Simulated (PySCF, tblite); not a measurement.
# C₅H₁₀BrFGe: geometry, infrared bands and NMR shifts

Aim: predict the infrared bands and NMR shifts of C₅H₁₀BrFGe (`C[C@@H]1[GeH2][CH2][C@H](F)[C@@H]1Br`).

Computed with tblite 0.8.0 and PySCF 2.14.0, with density-fitted response routines of our own, on a single molecule in the gas phase. Atoms count from 0, in the outputs and in this text.

### 1 The starting structure

18 atoms, charge 0, multiplicity 1; geometry from: force field or distance geometry start.

Bonds of the start (Å): C0–C1 1.52, C1–Ge2 1.96, Ge2–C3 1.96, C3–C4 1.53, C4–F5 1.36, C4–C6 1.52, C6–Br7 1.95, C6–C1 1.53, C0–H8 1.12, C0–H9 1.12, C0–H10 1.10, C1–H11 1.09, Ge2–H12 1.54, Ge2–H13 1.53, C3–H14 1.11, C3–H15 1.09, C4–H16 1.12, C6–H17 1.10.

### 2 Optimising the geometry with GFN2-xTB

Job settings and geometry (Å):

```
{"job": {"kind": "relax", "xc": "GFN2-xTB", "basis": "xTB"}, "charge": 0, "multiplicity": 1}
C      2.226500    -0.020700    -0.136100
C      0.799200     0.005500    -0.648800
Ge    -0.226700     1.486800     0.114600
C     -1.837900     0.421200     0.457600
C     -1.440800    -0.818000    -0.340300
F     -2.285700    -1.874400    -0.159000
C      0.006500    -1.113100     0.025900
Br     0.186000    -0.775400     1.940500
H      2.587500    -1.075400    -0.217900
H      2.208600     0.221300     0.958700
H      2.848100     0.661800    -0.725900
H      0.705600    -0.048900    -1.731000
H     -0.506900     2.597400    -0.912600
H      0.433200     1.993000     1.402400
H     -1.876600     0.080600     1.515000
H     -2.756900     0.888100     0.114700
H     -1.408900    -0.500300    -1.410900
H      0.330500    -2.123200    -0.258700
```

Launch:

```bash
$ OMP_NUM_THREADS=1 python probes_run.py task.json out
```

This one command runs all jobs of the session in turn.

Output:

```text
step      E/eV     max force
  0    -721.36270    2.048
  1    -721.55344    1.753
  2    -721.79321    1.079
  3    -721.88952    0.766
  4    -721.99663    0.548
  5    -722.03532    0.422
  6    -722.07280    0.452
  7    -722.10520    0.376
  8    -722.13140    0.344
  9    -722.15106    0.270
 10    -722.16748    0.341
 11    -722.18172    0.295
 12    -722.19224    0.218
 13    -722.19824    0.185
 14    -722.20259    0.172
 15    -722.20756    0.206
 16    -722.21260    0.217
 17    -722.21690    0.170
 18    -722.22045    0.145
 19    -722.22387    0.179
 20    -722.22731    0.160
 21    -722.23030    0.164
 22    -722.23247    0.104
 23    -722.23395    0.090
 24    -722.23508    0.073
 25    -722.23612    0.096
 26    -722.23724    0.078
 27    -722.23840    0.092
 28    -722.23942    0.069
 29    -722.24020    0.061
 30    -722.24090    0.055
 31    -722.24169    0.075
 32    -722.24261    0.088
 33    -722.24350    0.082
 34    -722.24422    0.082
 35    -722.24476    0.057
 36    -722.24519    0.047
 37    -722.24561    0.052
 38    -722.24602    0.055
 39    -722.24644    0.055
 40    -722.24694    0.064
 41    -722.24756    0.068
 42    -722.24821    0.055
 43    -722.24881    0.046
 44    -722.24932    0.047
 45    -722.24978    0.052
 46    -722.25026    0.058
 47    -722.25076    0.058
 48    -722.25121    0.051
 49    -722.25152    0.044
 50    -722.25180    0.039
 51    -722.25216    0.050
 52    -722.25261    0.062
 53    -722.25304    0.053
 54    -722.25334    0.034
 55    -722.25353    0.031
 56    -722.25371    0.031
 57    -722.25390    0.037
 58    -722.25405    0.026
 59    -722.25414    0.021
 60    -722.25422    0.021
 61    -722.25429    0.020
 62    -722.25434    0.017
 63    -722.25438    0.014
 64    -722.25441    0.012
 65    -722.25444    0.016
 66    -722.25448    0.014
 67    -722.25451    0.012
 68    -722.25454    0.012
 69    -722.25456    0.013
 70    -722.25459    0.012
 71    -722.25461    0.009
```

Relaxation path: (not every step is listed)

```csv
step,energy from step 0 (eV),largest force (eV/Å)
0,0.0000,2.0480
1,-0.1907,1.7533
2,-0.4305,1.0791
3,-0.5268,0.7655
4,-0.6339,0.5482
5,-0.6726,0.4216
6,-0.7101,0.4523
7,-0.7425,0.3756
8,-0.7687,0.3437
13,-0.8355,0.1845
18,-0.8578,0.1451
23,-0.8713,0.0904
28,-0.8767,0.0687
33,-0.8808,0.0822
38,-0.8833,0.0550
43,-0.8861,0.0459
48,-0.8885,0.0506
53,-0.8903,0.0535
58,-0.8913,0.0256
63,-0.8917,0.0144
66,-0.8918,0.0136
67,-0.8918,0.0115
68,-0.8918,0.0124
69,-0.8919,0.0135
70,-0.8919,0.0120
71,-0.8919,0.0090
```

Distances of close pairs at the start and the end, largest changes first:

| bond | before (Å) | after (Å) | change (Å) |
| --- | --- | --- | --- |
| C1–Ge2 | 1.957 | 2.000 | +0.044 |
| Ge2–H13 | 1.533 | 1.499 | -0.034 |
| Ge2–H12 | 1.539 | 1.505 | -0.033 |
| C0–H9 | 1.121 | 1.089 | -0.033 |
| C0–H8 | 1.118 | 1.090 | -0.027 |
| Ge2–C3 | 1.962 | 1.987 | +0.025 |
| C3–H14 | 1.112 | 1.090 | -0.021 |
| C4–H16 | 1.117 | 1.100 | -0.017 |

The next job starts from the end point, and lists it.

### 3 Infrared spectrum with GFN2-xTB

Job settings and geometry (Å):

```
{"job": {"kind": "ir", "xc": "GFN2-xTB", "basis": "xTB"}, "charge": 0, "multiplicity": 1}
C      2.302572    -0.031974    -0.187505
C      0.819837     0.024647    -0.516576
Ge    -0.228260     1.579648     0.180057
C     -1.886296     0.494118     0.317910
C     -1.460872    -0.848224    -0.261891
F     -2.258368    -1.867271     0.209320
C      0.005120    -1.127339     0.049576
Br     0.228064    -1.195893     1.990382
H      2.744406    -0.966814    -0.533564
H      2.466525     0.049950     0.885639
H      2.819021     0.793829    -0.673940
H      0.704012    -0.018111    -1.607269
H     -0.333184     2.718278    -0.798902
H      0.274291     2.120573     1.484393
H     -2.193792     0.351832     1.354026
H     -2.739147     0.896640    -0.224825
H     -1.581965    -0.859796    -1.355249
H      0.309277    -2.107775    -0.323237
```

Output:

```text
mode    cm-1     km/mol
  1      72.5      0.58
  2     112.2      3.34
  3     161.7      0.83
  4     166.4      0.25
  5     209.1      1.98
  6     227.1      0.21
  7     304.4     15.18
  8     335.0      5.07
  9     395.5      1.58
 10     442.6     36.55
 11     466.4     24.58
 12     498.0      2.29
 13     520.5     11.69
 14     598.8     27.72
 15     605.0    119.61
 16     652.7     37.46
 17     702.1     43.98
 18     805.1     50.00
 19     828.1    180.01
 20     907.2      6.95
 21     950.7     16.17
 22    1003.5     10.09
 23    1023.0     62.10
 24    1073.1     10.65
 25    1096.5     12.39
 26    1110.4      4.51
 27    1129.4     14.97
 28    1172.8     17.11
 29    1185.7      9.63
 30    1222.4     20.71
 31    1236.2      4.76
 32    1280.6      8.84
 33    1303.3     12.77
 34    1313.7     15.01
 35    1419.2      9.07
 36    1457.4     17.82
 37    1492.3      5.77
 38    1493.9      5.19
 39    1963.4    249.19
 40    2042.1    430.83
 41    2881.1      9.07
 42    2891.1     75.30
 43    2958.2     25.62
 44    2987.4     31.64
 45    3001.0     28.03
 46    3005.2     14.32
 47    3019.4     36.45
 48    3025.4     11.58
```

Which atoms move in the most intense modes:

```
cm⁻¹  km/mol                                 atoms
 605   119.6                    H13 54 %, H12 30 %
 702    44.0   C6 35 %, C3 13 %, C1 11 %, H14 11 %
 805    50.0  H15 25 %, C3 25 %, H14 21 %, C6 11 %
 828   180.0                    H13 50 %, H12 48 %
1023    62.1  C4 42 %, F5 21 %, H14 11 %, H17 11 %
1963   249.2                    H12 74 %, H13 25 %
2042   430.8                    H13 74 %, H12 24 %
2891    75.3                    H11 74 %, H16 19 %
```

### 4 Shielding tensors: PBE0/pcSseg-1

Same as in step 3 but for these lines:

```diff
@@ -1,2 +1,2 @@
-{"job": {"kind": "ir", "xc": "GFN2-xTB", "basis": "xTB"}, "charge": 0, "multiplicity": 1}
+{"job": {"kind": "nmr", "xc": "PBE0", "basis": "pcSseg-1"}, "charge": 0, "multiplicity": 1}
 C      2.302572    -0.031974    -0.187505
```

Level: GIAO PBE0/pcSseg-1 NMR shielding, non-relativistic, gas phase.

Output:

```text
coarse grid: 70672 points
cycle   1  E = -4946.0275259437  dE = -9.678e-01  |g| = 1.202e+00  |ddm| = 3.975e+00
cycle   2  E = -4945.9761104180  dE =  5.142e-02  |g| = 1.166e+00  |ddm| = 1.308e+00
cycle   3  E = -4946.1283835709  dE = -1.523e-01  |g| = 2.195e-01  |ddm| = 9.107e-01
cycle   4  E = -4946.1346298030  dE = -6.246e-03  |g| = 6.780e-02  |ddm| = 1.833e-01
cycle   5  E = -4946.1352165354  dE = -5.867e-04  |g| = 1.540e-02  |ddm| = 6.089e-02
cycle   6  E = -4946.1352633845  dE = -4.685e-05  |g| = 3.453e-03  |ddm| = 1.660e-02
cycle   7  E = -4946.1352660584  dE = -2.674e-06  |g| = 1.320e-03  |ddm| = 4.537e-03
final grid: 147480 points
cycle   8  E = -4946.1352392948  dE =  3.813e-07  |g| = 1.864e-03  |ddm| = 3.514e-03
cycle   9  E = -4946.1352381301  dE =  1.165e-06  |g| = 2.841e-03  |ddm| = 4.499e-03
cycle  10  E = -4946.1352400770  dE = -1.947e-06  |g| = 2.080e-04  |ddm| = 2.880e-03
cycle  11  E = -4946.1352400849  dE = -7.841e-09  |g| = 2.182e-05  |ddm| = 1.777e-04
cycle  12  E = -4946.1352400849  dE = -7.731e-11  |g| = 6.227e-06  |ddm| = 2.517e-05
converged SCF energy = -4946.1352400849

GIAO shielding tensors (ppm)
atom      isotropic    diamagn.    paramagn.     s11        s22        s33       span
  0 C      168.923     243.090     -74.167    159.295    160.053    187.420     28.125
  1 C      155.304     248.867     -93.563    140.976    153.582    171.354     30.377
  2 Ge    1456.906    2754.918   -1298.012   1354.463   1434.253   1582.001    227.538
  3 C      169.848     250.194     -80.346    146.348    169.866    193.330     46.982
  4 C       86.800     243.580    -156.780     46.781     76.216    137.403     90.622
  5 F      359.445     470.672    -111.227    331.892    351.653    394.791     62.899
  6 C      105.689     248.232    -142.544     81.094    115.081    120.892     39.798
  7 Br    2366.349    3123.999    -757.650   1982.282   2173.639   2943.125    960.843
  8 H       30.351      28.310       2.040     25.303     26.845     38.904     13.600
  9 H       29.638      28.974       0.664     24.163     31.003     33.749      9.586
 10 H       30.338      28.177       2.160     24.726     27.890     38.396     13.670
 11 H       30.044      32.096      -2.052     25.282     27.613     37.237     11.955
 12 H       27.673      29.169      -1.496     20.873     21.698     40.449     19.576
 13 H       27.320      29.060      -1.740     20.122     23.621     38.216     18.095
 14 H       29.607      29.540       0.067     24.664     28.241     35.917     11.252
 15 H       30.064      28.955       1.109     24.629     27.030     38.532     13.903
 16 H       26.574      30.296      -3.722     22.651     26.370     30.701      8.049
 17 H       27.152      31.293      -4.141     22.165     24.698     34.592     12.427
```

Wall time 62 s (1 thread of Arm Neoverse V1, shared host); peak memory 1.1 GiB.

Shifts follow as δ = σ(reference) − σ, with reference shieldings (ppm) from runs at the same level and on the same kind of geometry: 1H TMS 31.72, 13C TMS 186.9, 19F CFCl3 170.9, 73Ge GeMe4 1331, 79Br HBr 2622. The references are single molecules in the gas phase, so shifts against H2O, NH3, PH3, H3PO4 or CFCl3 are not on the usual liquid scales and can be off by tens of ppm. Atoms listed in one row are averaged.

```csv
atoms,environment,σ (ppm),δ (ppm)
C4,sp3 CH bonded to F,86.8,100.1
C6,sp3 CH bonded to Br,105.7,81.2
C1,sp3 CH bonded to Ge,155.3,31.6
C0,methyl carbon,168.9,18.0
C3,sp3 CH2 bonded to Ge,169.8,17.1
H16,hydrogen on an sp3 CH bonded to F,26.57,5.14
H17,hydrogen on an sp3 CH bonded to Br,27.15,4.57
H13,"hydrogen on a germanium bonded to 2 C, in a 5-membered ring",27.32,4.40
H12,"hydrogen on a germanium bonded to 2 C, in a 5-membered ring",27.67,4.04
H14,hydrogen on an sp3 CH2 bonded to Ge,29.61,2.11
H11,hydrogen on an sp3 CH bonded to Ge,30.04,1.67
H15,hydrogen on an sp3 CH2 bonded to Ge,30.06,1.65
"H8, H9, H10",hydrogen on a methyl carbon,30.11,1.61
Ge2,"germanium bonded to 2 C, 2 H, in a 5-membered ring",1457,-126
F5,fluorine on an sp3 carbon,359.4,-188.5
Br7,bromine bonded to C,2366,256
```

Charges from the same density, by scheme (e):

```
atoms  Mulliken    IAO  Hirshfeld  ESP fit
   C0     -0.15  -0.41      -0.13    -0.48
   C1     -0.54  -0.33      -0.10     0.14
  Ge2      0.41   0.59       0.32     0.29
   C3     -0.44  -0.53      -0.17    -0.43
   C4      0.30   0.18       0.05     0.24
   F5     -0.32  -0.32      -0.12    -0.23
   C6     -0.25  -0.15      -0.02    -0.52
  Br7     -0.11  -0.07       0.00    -0.03
```

Mayer bond orders: C0–C1 1.03, C1–Ge2 0.87, Ge2–C3 0.94, C3–C4 0.98, C4–F5 0.89, C4–C6 0.95, C6–Br7 1.00, C6–C1 0.94.

Ring of atoms C1, Ge2, C3, C4, C6: NICS(0) -6.3, NICS(1) -5.6, NICS(1)zz -6.7 ppm (means of both faces).

The two faces differ (NICS(1)zz -10.3 and -3.1 ppm).

### 5 Outcome

| quantity | value |
| --- | --- |
| strongest single infrared mode (GFN2-xTB) | 2042 cm⁻¹, 431 km/mol |
| zero-point energy (GFN2-xTB) | 84.0 kcal/mol |
| 13C shifts against TMS (PBE0/pcSseg-1) | 100.1, 81.2, 31.6, 18.0, 17.1 ppm |
| 1H shifts against TMS (PBE0/pcSseg-1, means over atoms taken as alike) | 5.14, 4.57, 4.40, 4.04, 2.11, 1.67, 1.65, 1.61 ppm |
| 73Ge shifts against GeMe4 (PBE0/pcSseg-1) | -126 ppm |
| 19F shifts against CFCl3 (PBE0/pcSseg-1) | -188.5 ppm |
| 79Br shifts against HBr (PBE0/pcSseg-1) | 256 ppm |

Relaxing lowered the energy by 0.892 eV in 71 steps; the close pair that moved most is C1–Ge2, from 1.957 to 2.000 Å. No mode is imaginary among the 48: a minimum at this level. The strongest single mode, at 2042 cm⁻¹, moves mainly H13. Unscaled tight-binding wavenumbers are off by several per cent, some by more. Its intensities can rank the bands wrongly. C6 stands next to heavy halogen, whose spin-orbit shielding this run leaves out, so the computed shift lies too far downfield, most of all for carbon beside Br or I. H16 (hydrogen on an sp3 CH bonded to F) lies farthest downfield among hydrogen, at 5.14 ppm; its carbon carries F, which withdraws density. At PBE0/pcSseg-1: The largest span, 961 ppm, is at Br7, where the paramagnetic term is -758 ppm. Spin-orbit coupling is left out, which matters for shieldings and couplings at and beside the heavy atoms.
